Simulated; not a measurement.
# TiOs3: a trial structure relaxed, part 2 of 3

Where does TiOs3 go from the start given, TiAl3 (D0_22) type (I4/mmm, No. 139)?

DFT PBE, scalar-relativistic, plane waves, PAW.

### Step 3. Full relaxation

Contents of input.yaml:

```yaml
crystal:
  lattice:
    - [-1.8754969336, 1.8754969336, 4.1894217218]
    - [1.8754969336, -1.8754969336, 4.1894217218]
    - [1.8754969336, 1.8754969336, -4.1894217218]
  atoms:
    - { symbol: Ti, position: [0.0, 0.0, 0.0] }
    - { symbol: Os, position: [0.5, 0.5, 0.0] }
    - { symbol: Os, position: [0.25, 0.75, 0.5] }
    - { symbol: Os, position: [0.75, 0.25, 0.5] }
basis:
  ecutwfc: 420
kpoints:
  mp_grid: { grid: [18, 18, 18] }
hamiltonian:
  xc: pbe
scf:
  occupations: { method: gaussian, width: 0.1 }
output:
  forces: true
  stress: true
  eigenvalues: true
relax:
  adjacent_minimum: "off"
  f_tol: 0.01
  max_steps: 80
  cell: { stress_tol: 0.05 }
```

The run is started by

```bash
> dft run input.yaml --threads 1 --pin off --max-ram 2560MiB --backend cpu --events-out ev --progress --plain --runs-dir out
```

The program printed:

```text
Warning: RAYON_NUM_THREADS=1 ignored (pool sized by the plan → 1); use --threads N
Engine: dft, x86_64-unknown-linux-gnu
Pseudopotentials: kind: paw
Pseudopotential: Ti, paw, valence charge 12, recommended cutoff 420 eV (normal), Ti.paw
Pseudopotential: Os, paw, valence charge 16, recommended cutoff 420 eV (normal), Os.paw
Functional definition: PBE
  parameter kappa = 0.804
  parameter beta = 0.06672455060314922
  exchange = pbe_x(kappa = kappa, mu = beta*pi^2/3)
  correlation = pbe_c(beta = beta)
Crystal: 4 atoms, lattice volume = 58.945 Å³
Basis set: ecut = 420 eV, 1179 PW (Γ), exchange–correlation on 72×72×72 points (8 copies of the dense FFT grid, shifted against one another)
Bands: 36, of which v1, the nominal top of the filled ones, is band 30 counted from 1 (29 counted from 0)
Symmetry: 16 space group operations
Space group: I4/mmm (ITA 139), of the structure as read, at distance tolerance 3.9e-5 Å
k-points: 480 of 5832
Non-local potential: Ti, projectors of the file, l = 0: 3, l = 1: 2, l = 2: 3, l = 3: 1
Non-local potential: Os, projectors of the file, l = 0: 3, l = 1: 2, l = 2: 2, l = 3: 1
PAW form: soft (Blöchl's): semilocal exchange-correlation on the pseudo side does not see the compensation charge
PAW one-centre angular grid: Ti, 590 points (default); XC on 64 Gauss nodes
PAW one-centre angular grid: Os, 590 points (default); XC on 64 Gauss nodes
Initial density: superposition of atomic densities (neutral atoms: chi_scale 0, normalization atom), corrected by the library's trained network
Initial wavefunctions: pseudopotential atomic-orbital guess
Functional: x = pbe(κ = 0.804, μ = 0.2195149727645171), c = pbe(β = 0.06672455060314922)
SCF iter   1: F=—  HF=-36653.485406 eV  |F-HF|=—  |Δ(HF+E_count)|=         —  Δρ=8.39e-3  dr2=3.40e-2  ethr=1.77e-3  ⟨swp⟩=4.5  Hψ=54364  notcnv=0
preconditioner: auto → Kerker (q_TF=auto, 2.736 Å⁻¹)  [metal: Δε(μ)=0.001 eV  Ē_g=4.896 eV  σ=0.100 eV  W_gap=0.01  n_scr=14 (ndim 8)  ℏωp=25.6 eV  f_vac=0.000  D(μ)=4.52/eV (n_scr^D=44)]
SCF iter   2: F=—  HF=-36653.484707 eV  |F-HF|=—  |Δ(HF+E_count)|=   6.99e-4  Δρ=4.35e-3  dr2=8.34e-3  ethr=5.67e-5  ⟨swp⟩=1.1  Hψ=21162  notcnv=0
SCF iter   3: F=—  HF=-36653.484521 eV  |F-HF|=—  |Δ(HF+E_count)|=   1.87e-4  Δρ=6.00e-4  dr2=1.18e-4  ethr=1.39e-5  ⟨swp⟩=2.1  Hψ=20127  notcnv=0
SCF iter   4: F=—  HF=-36653.484537 eV  |F-HF|=—  |Δ(HF+E_count)|=   1.65e-5  Δρ=8.90e-5  dr2=3.32e-6  ethr=1.97e-7  ⟨swp⟩=2.3  Hψ=25260  notcnv=0
SCF iter   5: F=—  HF=-36653.484539 eV  |F-HF|=—  |Δ(HF+E_count)|=   2.09e-6  Δρ=2.18e-5  dr2=2.39e-7  ethr=5.54e-9  ⟨swp⟩=2.3  Hψ=24072  notcnv=0
SCF iter   6: F=-36653.484539 eV  HF=-36653.484539 eV  |F-HF|=6.97e-9  |Δ(HF+E_count)|=   3.08e-9  Δρ=4.95e-6  dr2=1.58e-8  ethr=1.67e-10  ⟨swp⟩=5.9  Hψ=57788  notcnv=0
SCF 1 converged in 6 iterations: F = -36653.484539 eV  dr2 = 1.58e-8
relax step   1: F+E_penalty+E_count = -36653.48453911 eV  Δ(F+E_penalty+E_count) = +0.000e0 eV  max|allowed force component| = 1.128e-17 eV/Å  Δτ_max = 0.0000 Å  P = -0.169 GPa  Ω = 58.945 Å³  (6 SCF iters, dr2 threshold 1.00e-7 eV, accepted)
Crystal: 4 atoms, lattice volume = 58.324 Å³
Basis set: ecut = 420 eV, 1121 PW (Γ), exchange–correlation on 72×72×72 points (8 copies of the dense FFT grid, shifted against one another)
Initial density: handed on by an earlier stage of this run
Initial wavefunctions: those handed on with the density
iter 1 solved again at ethr=2.75e-4 eV; its pass at ethr=3.10e-3 eV (dr2=1.65e-1 eV) is discarded
SCF iter   1: F=—  HF=-36653.696791 eV  |F-HF|=—  |Δ(HF+E_count)|=         —  Δρ=1.33e-2  dr2=1.62e-1  ethr=2.75e-4  ⟨swp⟩=1.0  Hψ=92791  notcnv=0
preconditioner: auto → Kerker (q_TF=auto, 2.741 Å⁻¹)  [metal: Δε(μ)=0.001 eV  Ē_g=4.936 eV  σ=0.100 eV  W_gap=0.01  n_scr=14 (ndim 8)  ℏωp=25.7 eV  f_vac=0.000  D(μ)=5.34/eV (n_scr^D=68)]
SCF iter   2: F=—  HF=-36653.685648 eV  |F-HF|=—  |Δ(HF+E_count)|=   1.11e-2  Δρ=6.29e-3  dr2=3.94e-2  ethr=2.70e-4  ⟨swp⟩=1.0  Hψ=17280  notcnv=0
SCF iter   3: F=—  HF=-36653.681817 eV  |F-HF|=—  |Δ(HF+E_count)|=   3.83e-3  Δρ=8.68e-4  dr2=7.33e-4  ethr=6.57e-5  ⟨swp⟩=1.4  Hψ=17497  notcnv=0
SCF iter   4: F=—  HF=-36653.681687 eV  |F-HF|=—  |Δ(HF+E_count)|=   1.30e-4  Δρ=1.52e-4  dr2=1.48e-5  ethr=1.22e-6  ⟨swp⟩=1.9  Hψ=20214  notcnv=0
SCF iter   5: F=—  HF=-36653.681685 eV  |F-HF|=—  |Δ(HF+E_count)|=   2.69e-6  Δρ=3.06e-5  dr2=5.64e-7  ethr=2.46e-8  ⟨swp⟩=2.1  Hψ=23410  notcnv=0
SCF iter   6: F=-36653.681684 eV  HF=-36653.681684 eV  |F-HF|=7.62e-9  |Δ(HF+E_count)|=   8.53e-8  Δρ=6.85e-6  dr2=2.23e-8  ethr=6.67e-10  ⟨swp⟩=5.4  Hψ=64641  notcnv=0
the search or the solves at the SCF's close seem to have found levels that the self-consistency loop had missed (the run counts 2). By its estimate they hold under 1e-12 electrons; where the run keeps them, the occupations were computed again with them
SCF 2 converged in 6 iterations: F = -36653.681684 eV  dr2 = 2.23e-8
relax step   2: F+E_penalty+E_count = -36653.68168445 eV  Δ(F+E_penalty+E_count) = -1.971e-1 eV  max|allowed force component| = 6.939e-18 eV/Å  Δτ_max = 0.0000 Å  P = +1.706 GPa  Ω = 58.324 Å³  energy of the carried Pulay correction = +1.926e-4 eV  (6 SCF iters, dr2 threshold 4.00e-7 eV, accepted)
Crystal: 4 atoms, lattice volume = 58.789 Å³
Basis set: ecut = 420 eV, 1153 PW (Γ), exchange–correlation on 72×72×72 points (8 copies of the dense FFT grid, shifted against one another)
iter 1 solved again at ethr=4.29e-5 eV; its pass at ethr=3.10e-3 eV (dr2=2.57e-2 eV) is discarded
SCF iter   1: F=—  HF=-36653.699331 eV  |F-HF|=—  |Δ(HF+E_count)|=         —  Δρ=5.30e-3  dr2=2.47e-2  ethr=4.29e-5  ⟨swp⟩=1.9  Hψ=80716  notcnv=0
preconditioner: auto → Kerker (q_TF=auto, 2.738 Å⁻¹)  [metal: Δε(μ)=0.001 eV  Ē_g=4.899 eV  σ=0.100 eV  W_gap=0.01  n_scr=14 (ndim 8)  ℏωp=25.6 eV  f_vac=0.000  D(μ)=5.30/eV (n_scr^D=68)]
SCF iter   2: F=—  HF=-36653.697509 eV  |F-HF|=—  |Δ(HF+E_count)|=   1.82e-3  Δρ=2.44e-3  dr2=5.84e-3  ethr=4.11e-5  ⟨swp⟩=1.0  Hψ=17280  notcnv=0
SCF iter   3: F=—  HF=-36653.696942 eV  |F-HF|=—  |Δ(HF+E_count)|=   5.67e-4  Δρ=3.34e-4  dr2=1.18e-4  ethr=9.73e-6  ⟨swp⟩=1.1  Hψ=17331  notcnv=0
SCF iter   4: F=—  HF=-36653.696917 eV  |F-HF|=—  |Δ(HF+E_count)|=   2.42e-5  Δρ=5.68e-5  dr2=2.05e-6  ethr=1.96e-7  ⟨swp⟩=2.2  Hψ=22512  notcnv=0
iter 5 did not close the SCF: its close was put off for the readings that it lacked (scf_convergence_deferred on its scf_iter line)
SCF iter   5: F=-36653.696917 eV  HF=-36653.696917 eV  |F-HF|=6.12e-8  |Δ(HF+E_count)|=   5.33e-7  Δρ=1.45e-5  dr2=1.09e-7  ethr=3.41e-9  ⟨swp⟩=2.0  Hψ=27742  notcnv=0
SCF iter   6: F=-36653.696917 eV  HF=-36653.696917 eV  |F-HF|=3.19e-9  |Δ(HF+E_count)|=   2.46e-8  Δρ=3.85e-6  dr2=8.18e-9  ethr=1.81e-10  ⟨swp⟩=2.3  Hψ=64595  notcnv=0
the search or the solves at the SCF's close seem to have found levels that the self-consistency loop had missed (the run counts 2). By its estimate they hold under 1e-12 electrons; where the run keeps them, the occupations were computed again with them
SCF 3 converged in 6 iterations: F = -36653.696917 eV  dr2 = 8.18e-9
relax step   3: F+E_penalty+E_count = -36653.69691687 eV  Δ(F+E_penalty+E_count) = -1.523e-2 eV  max|allowed force component| = 1.475e-17 eV/Å  Δτ_max = 0.0000 Å  P = -0.910 GPa  Ω = 58.789 Å³  energy of the carried Pulay correction = -1.656e-5 eV  (6 SCF iters, dr2 threshold 4.00e-7 eV, accepted)
Crystal: 4 atoms, lattice volume = 58.517 Å³
Basis set: ecut = 420 eV, 1145 PW (Γ), exchange–correlation on 72×72×72 points (8 copies of the dense FFT grid, shifted against one another)
iter 1 solved again at ethr=8.86e-6 eV; its pass at ethr=3.10e-3 eV (dr2=5.31e-3 eV) is discarded
SCF iter   1: F=—  HF=-36653.698520 eV  |F-HF|=—  |Δ(HF+E_count)|=         —  Δρ=2.32e-3  dr2=4.93e-3  ethr=8.86e-6  ⟨swp⟩=2.0  Hψ=78184  notcnv=0
preconditioner: auto → Kerker (q_TF=auto, 2.740 Å⁻¹)  [metal: Δε(μ)=0.002 eV  Ē_g=4.920 eV  σ=0.100 eV  W_gap=0.01  n_scr=14 (ndim 8)  ℏωp=25.7 eV  f_vac=0.000  D(μ)=5.27/eV (n_scr^D=68)]
SCF iter   2: F=—  HF=-36653.698166 eV  |F-HF|=—  |Δ(HF+E_count)|=   3.54e-4  Δρ=1.06e-3  dr2=1.15e-3  ethr=8.22e-6  ⟨swp⟩=1.0  Hψ=17283  notcnv=0
SCF iter   3: F=—  HF=-36653.698058 eV  |F-HF|=—  |Δ(HF+E_count)|=   1.08e-4  Δρ=1.29e-4  dr2=1.24e-5  ethr=1.91e-6  ⟨swp⟩=1.5  Hψ=17729  notcnv=0
SCF iter   4: F=—  HF=-36653.698056 eV  |F-HF|=—  |Δ(HF+E_count)|=   2.48e-6  Δρ=2.08e-5  dr2=2.59e-7  ethr=2.07e-8  ⟨swp⟩=2.1  Hψ=24361  notcnv=0
iter 5 did not close the SCF: its close was put off for the readings that it lacked (scf_convergence_deferred on its scf_iter line)
SCF iter   5: F=-36653.698056 eV  HF=-36653.698056 eV  |F-HF|=5.27e-9  |Δ(HF+E_count)|=   4.26e-8  Δρ=3.81e-6  dr2=1.02e-8  ethr=4.31e-10  ⟨swp⟩=2.4  Hψ=27673  notcnv=0
SCF iter   6: F=-36653.698056 eV  HF=-36653.698056 eV  |F-HF|=2.55e-10  |Δ(HF+E_count)|=   1.99e-9  Δρ=1.03e-6  dr2=5.96e-10  ethr=1.70e-11  ⟨swp⟩=1.9  Hψ=49015  notcnv=0
the search or the solves at the SCF's close seem to have found levels that the self-consistency loop had missed (the run counts 1). By its estimate they hold under 1e-12 electrons; where the run keeps them, the occupations were computed again with them
SCF 4 converged in 6 iterations: F = -36653.698056 eV  dr2 = 5.96e-10
relax step   4: F+E_penalty+E_count = -36653.69805561 eV  Δ(F+E_penalty+E_count) = -1.139e-3 eV  max|allowed force component| = 1.214e-17 eV/Å  Δτ_max = 0.0000 Å  P = +0.455 GPa  Ω = 58.517 Å³  energy of the carried Pulay correction = +8.818e-5 eV  (6 SCF iters, dr2 threshold 4.00e-7 eV, accepted)
Crystal: 4 atoms, lattice volume = 58.606 Å³
iter 1 solved again at ethr=8.11e-7 eV; its pass at ethr=3.10e-3 eV (dr2=4.86e-4 eV) is discarded
SCF iter   1: F=—  HF=-36653.698292 eV  |F-HF|=—  |Δ(HF+E_count)|=         —  Δρ=7.06e-4  dr2=4.62e-4  ethr=8.11e-7  ⟨swp⟩=2.2  Hψ=75930  notcnv=0
preconditioner: auto → Kerker (q_TF=auto, 2.739 Å⁻¹)  [metal: Δε(μ)=0.001 eV  Ē_g=4.915 eV  σ=0.100 eV  W_gap=0.01  n_scr=14 (ndim 8)  ℏωp=25.7 eV  f_vac=0.000  D(μ)=5.35/eV (n_scr^D=68)]
SCF iter   2: F=—  HF=-36653.698260 eV  |F-HF|=—  |Δ(HF+E_count)|=   3.28e-5  Δρ=3.16e-4  dr2=1.02e-4  ethr=7.70e-7  ⟨swp⟩=1.0  Hψ=17288  notcnv=0
SCF iter   3: F=—  HF=-36653.698251 eV  |F-HF|=—  |Δ(HF+E_count)|=   8.75e-6  Δρ=4.46e-5  dr2=2.00e-6  ethr=1.70e-7  ⟨swp⟩=1.3  Hψ=17500  notcnv=0
iter 4 did not close the SCF: its close was put off for the readings that it lacked (scf_convergence_deferred on its scf_iter line)
SCF iter   4: F=-36653.698250 eV  HF=-36653.698250 eV  |F-HF|=1.45e-8  |Δ(HF+E_count)|=   3.95e-7  Δρ=9.08e-6  dr2=3.06e-8  ethr=3.33e-9  ⟨swp⟩=1.8  Hψ=20555  notcnv=0
iter 5 did not close the SCF: its close was put off for the readings that it lacked (scf_convergence_deferred on its scf_iter line)
SCF iter   5: F=-36653.698250 eV  HF=-36653.698250 eV  |F-HF|=1.20e-9  |Δ(HF+E_count)|=   8.79e-9  Δρ=1.72e-6  dr2=1.91e-9  ethr=5.10e-11  ⟨swp⟩=2.1  Hψ=29861  notcnv=0
SCF iter   6: F=-36653.698250 eV  HF=-36653.698250 eV  |F-HF|=8.73e-11  |Δ(HF+E_count)|=  3.71e-10  Δρ=4.91e-7  dr2=1.44e-10  ethr=3.19e-12  ⟨swp⟩=1.2  Hψ=47058  notcnv=0
SCF 5 converged in 6 iterations: F = -36653.698250 eV  dr2 = 1.44e-10
relax step   5: F+E_penalty+E_count = -36653.69825045 eV  Δ(F+E_penalty+E_count) = -1.948e-4 eV  max|allowed force component| = 2.342e-17 eV/Å  Δτ_max = 0.0000 Å  P = +0.001 GPa  Ω = 58.606 Å³  energy of the carried Pulay correction = +5.359e-5 eV  (6 SCF iters, dr2 threshold 4.00e-7 eV, accepted)
Basis set: ecut = 420 eV, 1145 PW (Γ), exchange–correlation on 64×64×64 points (8 copies of the dense FFT grid, shifted against one another)
Initial wavefunctions: pseudopotential atomic-orbital guess (no wavefunctions were taken with the density)
iter 1 solved again at ethr=4.59e-8 eV; its pass at ethr=3.10e-3 eV (dr2=2.76e-5 eV) is discarded
SCF iter   1: F=—  HF=-36653.697739 eV  |F-HF|=—  |Δ(HF+E_count)|=         —  Δρ=3.82e-4  dr2=4.11e-6  ethr=4.59e-8  ⟨swp⟩=3.0  Hψ=97578  notcnv=0
preconditioner: auto → Kerker (q_TF=auto, 2.739 Å⁻¹)  [metal: Δε(μ)=0.001 eV  Ē_g=4.914 eV  σ=0.100 eV  W_gap=0.01  n_scr=14 (ndim 8)  ℏωp=25.7 eV  f_vac=0.000  D(μ)=5.34/eV (n_scr^D=68)]
SCF iter   2: F=—  HF=-36653.697829 eV  |F-HF|=—  |Δ(HF+E_count)|=   8.95e-5  Δρ=1.95e-4  dr2=1.04e-6  ethr=6.85e-9  ⟨swp⟩=1.0  Hψ=17280  notcnv=0
SCF iter   3: F=—  HF=-36653.697860 eV  |F-HF|=—  |Δ(HF+E_count)|=   3.09e-5  Δρ=9.38e-6  dr2=1.15e-8  ethr=1.73e-9  ⟨swp⟩=2.2  Hψ=25663  notcnv=0
SCF iter   4: F=—  HF=-36653.697860 eV  |F-HF|=—  |Δ(HF+E_count)|=   3.17e-8  Δρ=9.97e-7  dr2=1.70e-10  ethr=1.91e-11  ⟨swp⟩=2.3  Hψ=25261  notcnv=0
iter 5 did not close the SCF: its close was put off for the readings that it lacked (scf_convergence_deferred on its scf_iter line)
SCF iter   5: F=-36653.697860 eV  HF=-36653.697860 eV  |F-HF|=1.46e-11  |Δ(HF+E_count)|=  5.31e-10  Δρ=1.23e-7  dr2=6.57e-12  ethr=1.00e-12  ⟨swp⟩=1.0  Hψ=17280  notcnv=0
SCF iter   6: F=-36653.697860 eV  HF=-36653.697860 eV  |F-HF|=1.46e-11  |Δ(HF+E_count)|=  2.18e-11  Δρ=3.11e-8  dr2=3.24e-13  ethr=1.00e-12  ⟨swp⟩=2.3  Hψ=49763  notcnv=0
SCF 6 converged in 6 iterations: F = -36653.697860 eV  dr2 = 3.24e-13
relax step   6: F+E_penalty+E_count = -36653.69785979 eV  Δ(F+E_penalty+E_count) = +3.907e-4 eV  max|allowed force component| = 2.082e-17 eV/Å  Δτ_max = 0.0000 Å  P = +0.004 GPa  Ω = 58.606 Å³  stress off target by 1.40e-2 GPa  SCF on the basis re-selected at this cell (its energy is not comparable with the rows above)  (6 SCF iters)
basis re-selected at this cell: Δ(F+E_penalty+E_count) = +3.907e-4 eV, ΔP = +0.003 GPa vs the last step (what re-selecting the basis moved, of the pressure what is left beyond the Pulay correction that the steps carried, after the strain that the cell walked since its last selection, with what the two solves' SCF thresholds leave and, on support functions, any second-order correction that the steps lacked; it is no measure of the basis error at this ecutwfc). The dense FFT grid was sized anew with the basis: this SCF ran on 32×32×32 points, the steps before it on 36×36×36, so part of this shift can come from that change (see relax.cell in the input reference). This SCF's stress stands 1.40e-2 GPa from its target on what of the cell is left free (relax.cell.stress_tol is 5.00e-2 GPa) and its largest allowed force component is 2.08e-17 eV/Å (relax.f_tol is 1.00e-2 eV/Å): within both
SCF converged after 6 iterations
Free energy (F): -36653.697860 eV
Harris-Foulkes:  -36653.697860 eV  (|F-HF|=1.46e-11)
Internal energy: -36653.671157 eV  (E = F + TS)
E sigma→0 (E₀):  -36653.684509 eV
Entropy (-TS):   -0.026703 eV (-6.676 meV/atom)
Fermi energy:    22.112943 eV
--- Per-component energies (eV) ---
  E_band       = -401.006239
  E_kinetic    = 1959.258765
  E_local      = -3280.083094  (includes V_loc(G=0)·N_el)
  E_nonlocal   = 1.020880
  E_hartree    = 1346.037879
  E_xc         = -898.071233
  E_vxc        = -974.755668  (∫ρ·V_xc dr)
  E_paw        = -28082.397243  (= ΣΔE_a)
  E_vpaw       = -798.522749  (= ΣTr[D̂ρ^β])
  E_aug_tail   = -0.000135  (compensation charges beyond the density's cutoff)
  E_ewald      = -7699.436977
  E_smearing   = -0.026703  (= −TS)
  E_closure    = 0.000000  (closes the sum)
  Σ components = -36653.697860   (vs F -36653.697860, Δ=0.00e0)
--- Forces (eV/Å), atoms counted from 1 ---
  atom   1  Ti    -0.00000000     0.00000000     0.00000000
  atom   2  Os     0.00000000    -0.00000000     0.00000000
  atom   3  Os     0.00000000     0.00000000     0.00000000
  atom   4  Os    -0.00000000     0.00000000    -0.00000000
  max |Σ_I F_I| component: 9.59e-29 eV/Å
--- Stress (GPa, compression-positive) ---
        0.013277       0.000000       0.000000
        0.000000       0.013277      -0.000000
        0.000000      -0.000000      -0.014022
  P = ⅓ Tr σ = 0.0042 GPa (0.042 kbar)
--- Band table (eV; the first three rows and the last of 480) ---
  k-point 0: bands = ["-63.8406", "-63.7484", "-63.7090", "-34.3208", "-23.6031", "-23.4148", "-23.4148", "-23.2438", "-23.2438", "-23.1119", "-22.9704", "-22.9100", "-22.9100", "-10.6192", "-10.6192", "-10.5809", "12.8131", "16.0386", "16.7128", "17.0476", "18.1638", "18.7229", "18.7229", "19.1042", "19.1042", "20.4692", "21.1972", "21.1972", "21.7927", "22.1449", "23.2885", "24.0799", "24.8025", "25.4885", "25.6002", "25.9520"]
  k-point 1: bands = ["-63.8399", "-63.7481", "-63.7099", "-34.3208", "-23.6044", "-23.4120", "-23.4000", "-23.2558", "-23.2447", "-23.1018", "-22.9721", "-22.9250", "-22.9085", "-10.6216", "-10.6193", "-10.5810", "12.9032", "16.1065", "16.7747", "17.1127", "18.2115", "18.6241", "18.7923", "19.0093", "19.1209", "20.5176", "21.1162", "21.1416", "21.8893", "22.1650", "23.2179", "24.0982", "24.2181", "25.3718", "25.3984", "25.9271"]
  k-point 2: bands = ["-63.8381", "-63.7474", "-63.7124", "-34.3209", "-23.6090", "-23.4030", "-23.3572", "-23.2841", "-23.2483", "-23.0788", "-22.9772", "-22.9674", "-22.9046", "-10.6278", "-10.6197", "-10.5813", "13.1670", "16.2935", "16.9650", "17.3048", "18.3524", "18.3576", "18.7274", "18.9972", "19.1587", "20.6473", "20.9899", "21.0345", "21.9616", "22.1972", "23.0186", "23.4021", "24.1356", "24.9653", "25.0610", "25.8317"]
  k-point 479: bands = ["-63.8216", "-63.7674", "-63.7092", "-34.3230", "-23.5201", "-23.5201", "-23.3652", "-23.2163", "-23.1031", "-23.0922", "-23.0922", "-22.9542", "-22.9542", "-10.6143", "-10.6143", "-10.5995", "15.0942", "15.6622", "16.2826", "16.4373", "16.7074", "16.7074", "17.5608", "19.1095", "20.4269", "21.5098", "21.9329", "21.9329", "23.0328", "23.0328", "23.6776", "24.4113", "25.1132", "25.1132", "25.4549", "25.5947"]
--- Relaxed structure (5 steps of the walk, 5 accepted, 1 SCFs on fresh bases) ---
  F+E_penalty+E_count = -36653.69785979 eV   max|allowed force component| = 2.082e-17 eV/Å   (the final SCF, on the basis selected at the relaxed cell)
  cell:  # Å, volume = 58.6060 Å³
    - [-1.9327511484099575, 1.9327511484099575, 3.9222040078987415]
    - [1.9327511484099575, -1.9327511484099575, 3.9222040078987415]
    - [1.9327511484099575, 1.9327511484099575, -3.9222040078987415]
  atoms:
    - { symbol: Ti, position: [1.1049707233847656e-35, -1.3018038366211498e-35, -2.567226197339643e-35] }
    - { symbol: Os, position: [0.5, 0.5, -2.8809750472763804e-35] }
    - { symbol: Os, position: [0.25, 0.75, 0.49999999999999994] }
    - { symbol: Os, position: [0.75, 0.25, 0.49999999999999994] }
```

It took 2.3 min on 1 thread of Intel Xeon 6975P-C (Granite Rapids), shared host; peak memory 1 GiB.

Step by step:

| step | E - E(step 1) (eV/cell) | largest force component (eV/Å) | pressure (GPa) | volume (Å³) |
| --- | --- | --- | --- | --- |
| 1 | 0.0000 | 0.0000 | -0.17 | 58.94 |
| 2 | -0.1971 | 0.0000 | 1.71 | 58.32 |
| 3 | -0.2124 | 0.0000 | -0.91 | 58.79 |
| 4 | -0.2135 | 0.0000 | 0.46 | 58.52 |
| 5 | -0.2137 | 0.0000 | 0.00 | 58.61 |
| 6 | -0.2133 | 0.0000 | 0.00 | 58.61 |

Step 1 is the start. Step 6 repeats the geometry before it on a plane-wave basis chosen anew for that cell, so its energy need not be comparable with the rows above.

Lengths and angles in the start's conventional setting:

|  | before | after | change |
| --- | --- | --- | --- |
| a (Å) | 3.751 | 3.866 | +3.1 % |
| b (Å) | 3.751 | 3.866 | +3.1 % |
| c (Å) | 8.379 | 7.844 | -6.4 % |
| volume (Å³/atom) | 14.74 | 14.65 | -0.6 % |
| shortest distance (Å) | 2.652 | 2.733 | +3.1 % |
| space group (0.01 Å) | I4/mmm | I4/mmm | same |

Forces and stress were held to the start's 16 operations: a distortion of lower symmetry was not tested.

[end of part 2 of 3]
